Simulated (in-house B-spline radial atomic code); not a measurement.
# Ds⁸⁷⁺: partial-wave convergence of RPA

Question: how well does an (l+1/2)^-4 tail repair a low cut on the partial waves for Ds⁸⁷⁺ (r2SCAN start)?

The numbers are computed with an in-house B-spline radial atomic code, version 1 (RPA, second order, AC-SOSEX and G0W0 (contour deformation) on a scalar-relativistic mean field, all electrons; no spin-orbit coupling, Breit or QED terms, no two-electron picture change), except any that are marked as measured or tabulated.

### Step 1. The atom as given

```
element        : darmstadtium (Z = 110)
charge         : +87
electrons      : 23
configuration  : [Ar] 3d5
Hamiltonian    : scalar-relativistic (spin-free one-electron X2C), finite nucleus
values of lmax : 4, 5, 6, 7, 8, 9, 10, 11
```

Outer shells as boxes (Hund's rule):

Ds87+
```
[Ar] core
3d [↑ ][↑ ][↑ ][↑ ][↑ ]
```

### Step 2. Run with lmax = 4

Settings of the run:

```ini
Z = 110
electrons = 23.0
configuration = [Ar] 3d5
hamiltonian = x2c
method = r2scan
lmax = 4
rms_radius = 6.0522139476378785
spin_polarised = True
box_radius = 1.39
intervals = 58
```

Command:

```sh
$ python run_gw.py task.json out
```

One command runs all members of the session, one after another, from task.json.

The program writes no log. Results of the run, from its result record (rounded, main fields):

```text
status: converged
energies [hartree]:
  mean_field: -35373.37097
  exx_total: -35365.86132
  exchange: -385.9237565
  rpa: -2.3126656
  rpa_summed: -2.0932135
  direct_second_order: -2.3644229
  second_order_exchange: 0.78414417
  sosex: 0.77341494
rpa_by_multipole [hartree]: [-0.612875, -0.912637, -0.334868, -0.182808, -0.0409959, -0.00858192, -0.000447706]
polarisability [bohr^3: independent particles, RPA]: [0.000411841, 0.000369448]
gap [hartree]: 55.56264
levels [hartree]:
  - {"name": "3d up", "occ": 1, "e": -475.5368, "sx": -16.03326, "vxc": -11.95205, "sc": 0.1017575, "z": 0.9987915, "qp": -479.5324, "tail": -0.0161764}
  - {"name": "3p down", "occ": 1, "e": -528.2143, "sx": -13.8443, "vxc": -10.53975, "sc": -0.02954206, "z": 0.9985048, "qp": -531.5662, "tail": -0.01778975}
  - {"name": "3s down", "occ": 1, "e": -613.04, "sx": -17.79843, "vxc": -12.73819, "sc": -0.2080847, "z": 0.9873773, "qp": -618.3332, "tail": -0.02491743}
  - {"name": "3d down", "occ": 0, "e": -472.6517, "sx": -5.215851, "vxc": -9.046032, "sc": -0.1954797, "z": 0.9988455, "qp": -469.0436, "tail": -0.0266275}
```

It took 1.9 s on 1 thread of Arm Neoverse N1, shared host; peak memory 0.13 GiB.

In the record, exx_total is the Hartree-Fock functional on the start's orbitals, rpa_summed the RPA energy up to lmax and rpa the same with the tail beyond it, gap the smallest same-spin excitation energy of the start. For a level, e is the start's value, sx and sc the exchange and correlation self-energies, vxc the start's own term, z the quasi-particle weight, and qp = e + sx − vxc + sc + tail. Deeper levels of weight under 0.85 meet poles of the self-energy and are not shown.

The 3d↑ level moves from -12940.01 to -13048.74 eV (weight 1.00).

The largest part of the RPA energy comes from multipole 1 (44 % of the sum).

### Step 3. Run with lmax = 5

Settings: those of step 2 with these lines changed.

```diff
@@ -5,3 +5,3 @@
 method = r2scan
-lmax = 4
+lmax = 5
 rms_radius = 6.0522139476378785
```

From the record:

```text
status: converged
energies [hartree]:
  mean_field: -35373.37097
  exx_total: -35365.86132
  exchange: -385.9237565
  rpa: -2.3127607
  rpa_summed: -2.1849601
  direct_second_order: -2.3635709
  second_order_exchange: 0.79656791
  sosex: 0.78584907
rpa_by_multipole [hartree]: [-0.612875, -0.912637, -0.334868, -0.218437, -0.0786813, -0.0232298, -0.00400976, -0.000222338]
polarisability [bohr^3: independent particles, RPA]: [0.000411841, 0.000369448]
gap [hartree]: 55.56264
levels [hartree]:
  - {"name": "3d up", "occ": 1, "e": -475.5368, "sx": -16.03326, "vxc": -11.95205, "sc": 0.09175723, "z": 0.9987844, "qp": -479.5401, "tail": -0.01393004}
  - {"name": "3p down", "occ": 1, "e": -528.2143, "sx": -13.8443, "vxc": -10.53975, "sc": -0.0388742, "z": 0.9984999, "qp": -531.5708, "tail": -0.01299936}
  - {"name": "3s down", "occ": 1, "e": -613.04, "sx": -17.79843, "vxc": -12.73819, "sc": -0.216651, "z": 0.9873792, "qp": -618.3288, "tail": -0.01193912}
  - {"name": "3d down", "occ": 0, "e": -472.6517, "sx": -5.215851, "vxc": -9.046032, "sc": -0.2070573, "z": 0.9988385, "qp": -469.0447, "tail": -0.01612727}
```

It took 1.9 s on 1 thread of Arm Neoverse N1, shared host; peak memory 0.13 GiB.

The 3d↑ level moves from -12940.01 to -13048.95 eV (weight 1.00).

### Step 4. Run with lmax = 6

Settings: those of step 3 with these lines changed.

```diff
@@ -5,3 +5,3 @@
 method = r2scan
-lmax = 5
+lmax = 6
 rms_radius = 6.0522139476378785
```

From the record:

```text
status: converged
energies [hartree]:
  mean_field: -35373.37097
  exx_total: -35365.86132
  exchange: -385.9237565
  rpa: -2.3041176
  rpa_summed: -2.2288107
  direct_second_order: -2.3544749
  second_order_exchange: 0.79784661
  sosex: 0.78717347
rpa_by_multipole [hartree]: [-0.612875, -0.912637, -0.334868, -0.218437, -0.0939128, -0.042293, -0.0114754, -0.00218673, -0.000125806]
polarisability [bohr^3: independent particles, RPA]: [0.000411841, 0.000369448]
gap [hartree]: 55.56264
levels [hartree]:
  - {"name": "3d up", "occ": 1, "e": -475.5368, "sx": -16.03326, "vxc": -11.95205, "sc": 0.0866965, "z": 0.9987824, "qp": -479.54, "tail": -0.008691034}
  - {"name": "3p down", "occ": 1, "e": -528.2143, "sx": -13.8443, "vxc": -10.53975, "sc": -0.04320326, "z": 0.9984983, "qp": -531.5695, "tail": -0.007434509}
  - {"name": "3s down", "occ": 1, "e": -613.04, "sx": -17.79843, "vxc": -12.73819, "sc": -0.2205299, "z": 0.9873806, "qp": -618.3274, "tail": -0.006669237}
  - {"name": "3d down", "occ": 0, "e": -472.6517, "sx": -5.215851, "vxc": -9.046032, "sc": -0.2128029, "z": 0.9988365, "qp": -469.0442, "tail": -0.009867081}
```

It took 2.1 s on 1 thread of Arm Neoverse N1, shared host; peak memory 0.13 GiB.

Highest level 3d↑: -12940.01 eV in the start, -13048.95 eV after G0W0, weight 1.00.

### Step 5. Run with lmax = 7

Settings: those of step 4 with these lines changed.

```diff
@@ -5,3 +5,3 @@
 method = r2scan
-lmax = 6
+lmax = 7
 rms_radius = 6.0522139476378785
```

From the record:

```text
status: converged
energies [hartree]:
  mean_field: -35373.37097
  exx_total: -35365.86132
  exchange: -385.9237565
  rpa: -2.2997723
  rpa_summed: -2.2521223
  direct_second_order: -2.3500314
  second_order_exchange: 0.79766992
  sosex: 0.78701083
rpa_by_multipole [hartree]: [-0.612875, -0.912637, -0.334868, -0.218437, -0.0939128, -0.0500559, -0.0215421, -0.00640953, -0.00130773, -7.72685e-05]
polarisability [bohr^3: independent particles, RPA]: [0.000411841, 0.000369448]
gap [hartree]: 55.56264
levels [hartree]:
  - {"name": "3d up", "occ": 1, "e": -475.5368, "sx": -16.03326, "vxc": -11.95205, "sc": 0.08378005, "z": 0.9987816, "qp": -479.5401, "tail": -0.005961331}
  - {"name": "3p down", "occ": 1, "e": -528.2143, "sx": -13.8443, "vxc": -10.53975, "sc": -0.04542356, "z": 0.9984977, "qp": -531.5689, "tail": -0.004538378}
  - {"name": "3s down", "occ": 1, "e": -613.04, "sx": -17.79843, "vxc": -12.73819, "sc": -0.2225624, "z": 0.9873816, "qp": -618.327, "tail": -0.004164015}
  - {"name": "3d down", "occ": 0, "e": -472.6517, "sx": -5.215851, "vxc": -9.046032, "sc": -0.2157214, "z": 0.9988357, "qp": -469.0432, "tail": -0.005965585}
```

Run time: 2.4 s. Hardware: 1 thread of Arm Neoverse N1, shared host; peak memory 0.14 GiB.

Highest level 3d↑: -12940.01 eV in the start, -13048.95 eV after G0W0, weight 1.00.

### Step 6. Run with lmax = 8

Settings: those of step 5 with these lines changed.

```diff
@@ -5,3 +5,3 @@
 method = r2scan
-lmax = 7
+lmax = 8
 rms_radius = 6.0522139476378785
```

From the record:

```text
status: converged
energies [hartree]:
  mean_field: -35373.37097
  exx_total: -35365.86132
  exchange: -385.9237565
  rpa: -2.2968923
  rpa_summed: -2.2653983
  direct_second_order: -2.3471167
  second_order_exchange: 0.79642777
  sosex: 0.78577828
rpa_by_multipole [hartree]: [-0.612875, -0.912637, -0.334868, -0.218437, -0.0939128, -0.0500559, -0.0256127, -0.0122554, -0.00386017, -0.000834016, -5.02907e-05]
polarisability [bohr^3: independent particles, RPA]: [0.000411841, 0.000369448]
gap [hartree]: 55.56264
levels [hartree]:
  - {"name": "3d up", "occ": 1, "e": -475.5368, "sx": -16.03326, "vxc": -11.95205, "sc": 0.08219237, "z": 0.9987813, "qp": -479.5395, "tail": -0.003766373}
  - {"name": "3p down", "occ": 1, "e": -528.2143, "sx": -13.8443, "vxc": -10.53975, "sc": -0.04668615, "z": 0.9984975, "qp": -531.5686, "tail": -0.00299519}
  - {"name": "3s down", "occ": 1, "e": -613.04, "sx": -17.79843, "vxc": -12.73819, "sc": -0.2237355, "z": 0.9873822, "qp": -618.3268, "tail": -0.002794034}
  - {"name": "3d down", "occ": 0, "e": -472.6517, "sx": -5.215851, "vxc": -9.046032, "sc": -0.2173093, "z": 0.9988354, "qp": -469.0426, "tail": -0.003767062}
```

Wall time 2.6 s (1 thread of Arm Neoverse N1, shared host); peak memory 0.14 GiB.

G0W0 moves 3d↑ down by 109 eV, to -13048.94 eV.

### Step 7. Run with lmax = 9

Settings: those of step 6 with these lines changed.

```diff
@@ -5,3 +5,3 @@
 method = r2scan
-lmax = 8
+lmax = 9
 rms_radius = 6.0522139476378785
```

From the record:

```text
status: converged
energies [hartree]:
  mean_field: -35373.37097
  exx_total: -35365.86132
  exchange: -385.9237565
  rpa: -2.2955292
  rpa_summed: -2.2735385
  direct_second_order: -2.3457436
  second_order_exchange: 0.79582874
  sosex: 0.78518202
rpa_by_multipole [hartree]: [-0.612875, -0.912637, -0.334868, -0.218437, -0.0939128, -0.0500559, -0.0256127, -0.0145982, -0.00749685, -0.0024529, -0.000557948, -3.41978e-05]
polarisability [bohr^3: independent particles, RPA]: [0.000411841, 0.000369448]
gap [hartree]: 55.56264
levels [hartree]:
  - {"name": "3d up", "occ": 1, "e": -475.5368, "sx": -16.03326, "vxc": -11.95205, "sc": 0.08124985, "z": 0.9987811, "qp": -479.5393, "tail": -0.002546217}
  - {"name": "3p down", "occ": 1, "e": -528.2143, "sx": -13.8443, "vxc": -10.53975, "sc": -0.04745871, "z": 0.9984974, "qp": -531.5684, "tail": -0.002087092}
  - {"name": "3s down", "occ": 1, "e": -613.04, "sx": -17.79843, "vxc": -12.73819, "sc": -0.2244613, "z": 0.9873826, "qp": -618.3267, "tail": -0.001973274}
  - {"name": "3d down", "occ": 0, "e": -472.6517, "sx": -5.215851, "vxc": -9.046032, "sc": -0.2182517, "z": 0.9988353, "qp": -469.0423, "tail": -0.002545802}
```

It took 2.9 s on 1 thread of Arm Neoverse N1, shared host; peak memory 0.14 GiB.

The 3d↑ level moves from -12940.01 to -13048.93 eV (weight 1.00).

### Step 8. Run with lmax = 10

Settings: those of step 7 with these lines changed.

```diff
@@ -5,3 +5,3 @@
 method = r2scan
-lmax = 9
+lmax = 10
 rms_radius = 6.0522139476378785
```

From the record:

```text
status: converged
energies [hartree]:
  mean_field: -35373.37097
  exx_total: -35365.86132
  exchange: -385.9237565
  rpa: -2.2947874
  rpa_summed: -2.2788091
  direct_second_order: -2.3449982
  second_order_exchange: 0.79548995
  sosex: 0.78484423
rpa_by_multipole [hartree]: [-0.612875, -0.912637, -0.334868, -0.218437, -0.0939128, -0.0500559, -0.0256127, -0.0145982, -0.00894093, -0.00483505, -0.00162549, -0.000387009, -2.40757e-05]
polarisability [bohr^3: independent particles, RPA]: [0.000411841, 0.000369448]
gap [hartree]: 55.56264
levels [hartree]:
  - {"name": "3d up", "occ": 1, "e": -475.5368, "sx": -16.03326, "vxc": -11.95205, "sc": 0.08065359, "z": 0.998781, "qp": -479.5391, "tail": -0.001807576}
  - {"name": "3p down", "occ": 1, "e": -528.2143, "sx": -13.8443, "vxc": -10.53975, "sc": -0.04795802, "z": 0.9984973, "qp": -531.5684, "tail": -0.001513667}
  - {"name": "3s down", "occ": 1, "e": -613.04, "sx": -17.79843, "vxc": -12.73819, "sc": -0.2249348, "z": 0.9873828, "qp": -618.3266, "tail": -0.001449195}
  - {"name": "3d down", "occ": 0, "e": -472.6517, "sx": -5.215851, "vxc": -9.046032, "sc": -0.2188477, "z": 0.9988352, "qp": -469.0422, "tail": -0.001806845}
```

It took 3 s on 1 thread of Arm Neoverse N1, shared host; peak memory 0.14 GiB.

The 3d↑ level moves from -12940.01 to -13048.92 eV (weight 1.00).

### Step 9. Run with lmax = 11

Settings: those of step 8 with these lines changed.

```diff
@@ -5,3 +5,3 @@
 method = r2scan
-lmax = 10
+lmax = 11
 rms_radius = 6.0522139476378785
```

From the record:

```text
status: converged
energies [hartree]:
  mean_field: -35373.37097
  exx_total: -35365.86132
  exchange: -385.9237565
  rpa: -2.2943385
  rpa_summed: -2.2823692
  direct_second_order: -2.3445478
  second_order_exchange: 0.79527882
  sosex: 0.7846335
rpa_by_multipole [hartree]: [-0.612875, -0.912637, -0.334868, -0.218437, -0.0939128, -0.0500559, -0.0256127, -0.0145982, -0.00894093, -0.0057733, -0.00324817, -0.00111542, -0.000277354, -1.74308e-05]
polarisability [bohr^3: independent particles, RPA]: [0.000411841, 0.000369448]
gap [hartree]: 55.56264
levels [hartree]:
  - {"name": "3d up", "occ": 1, "e": -475.5368, "sx": -16.03326, "vxc": -11.95205, "sc": 0.08025755, "z": 0.998781, "qp": -479.539, "tail": -0.001331501}
  - {"name": "3p down", "occ": 1, "e": -528.2143, "sx": -13.8443, "vxc": -10.53975, "sc": -0.04829468, "z": 0.9984973, "qp": -531.5683, "tail": -0.001131907}
  - {"name": "3s down", "occ": 1, "e": -613.04, "sx": -17.79843, "vxc": -12.73819, "sc": -0.2252567, "z": 0.987383, "qp": -618.3266, "tail": -0.001097831}
  - {"name": "3d down", "occ": 0, "e": -472.6517, "sx": -5.215851, "vxc": -9.046032, "sc": -0.2192435, "z": 0.9988352, "qp": -469.0421, "tail": -0.001330727}
```

Run time: 3.3 s. Hardware: 1 thread of Arm Neoverse N1, shared host; peak memory 0.15 GiB.

Highest level 3d↑: -12940.01 eV in the start, -13048.92 eV after G0W0, weight 1.00.

### Step 10. The members side by side

| lmax | level | mean field (eV) | G0W0 (eV) | weight | RPA (hartree) | RPA to lmax (hartree) | α, direct RPA (bohr³) | time | miss (eV) |
| --- | --- | --- | --- | --- | --- | --- | --- | --- | --- |
| 4 | 3d↑ | -12940.01 | -13048.74 | 0.999 | -2.31267 | -2.09321 | 0.0003694 | 1.9 s | +239 |
| 5 | 3d↑ | -12940.01 | -13048.95 | 0.999 | -2.31276 | -2.18496 | 0.0003694 | 1.9 s | +239 |
| 6 | 3d↑ | -12940.01 | -13048.95 | 0.999 | -2.30412 | -2.22881 | 0.0003694 | 2.1 s | +239 |
| 7 | 3d↑ | -12940.01 | -13048.95 | 0.999 | -2.29977 | -2.25212 | 0.0003694 | 2.4 s | +239 |
| 8 | 3d↑ | -12940.01 | -13048.94 | 0.999 | -2.29689 | -2.26540 | 0.0003694 | 2.6 s | +239 |
| 9 | 3d↑ | -12940.01 | -13048.93 | 0.999 | -2.29553 | -2.27354 | 0.0003694 | 2.9 s | +239 |
| 10 | 3d↑ | -12940.01 | -13048.92 | 0.999 | -2.29479 | -2.27881 | 0.0003694 | 3 s | +239 |
| 11 | 3d↑ | -12940.01 | -13048.92 | 0.999 | -2.29434 | -2.28237 | 0.0003694 | 3.3 s | +239 |

The miss is the G0W0 removal energy (the level with its sign changed) less the tabulated theoretical ionisation energy, 12810 ± 250 eV. Times are single runs on a shared host.

### Step 11. Summary of results

```
                                          quantity                                                               value
   highest level, mean field (range over the runs)                                                        -12940.01 eV
         highest level, G0W0 (range over the runs)                                           -13048.95 to -13048.74 eV
                            RPA correlation energy                                            -2.313 to -2.294 hartree
                                         RPA+SOSEX                                          -1.5393 to -1.5097 hartree
tabulated theoretical ionisation energy (3d shell)  12810 ± 250 eV (NIST Atomic Spectra Database, ionization energies)
               G0W0 removal energy less that value                                                             +239 eV
```

At lmax = 4 the plain sum holds 91.2 % of the last extrapolated value, at lmax = 11 it holds 99.5 %. With the tail added, the runs differ from the last by up to 0.8 %, and from lmax = 6 on all values lie within 0.5 % of the last; the plain sum reaches 99 % at lmax = 9. The extrapolated value still moves by 0.45 millihartree in the last step. The G0W0 level varies by 0.21 eV over the range. The time rises from 1.9 s to 3.3 s. All G0W0 removal energies agree with the tabulated theoretical ionisation energy, 12810 ± 250 eV, within its uncertainty. Spin-orbit coupling, which splits the 3d shell strongly in so heavy an element, is left out.
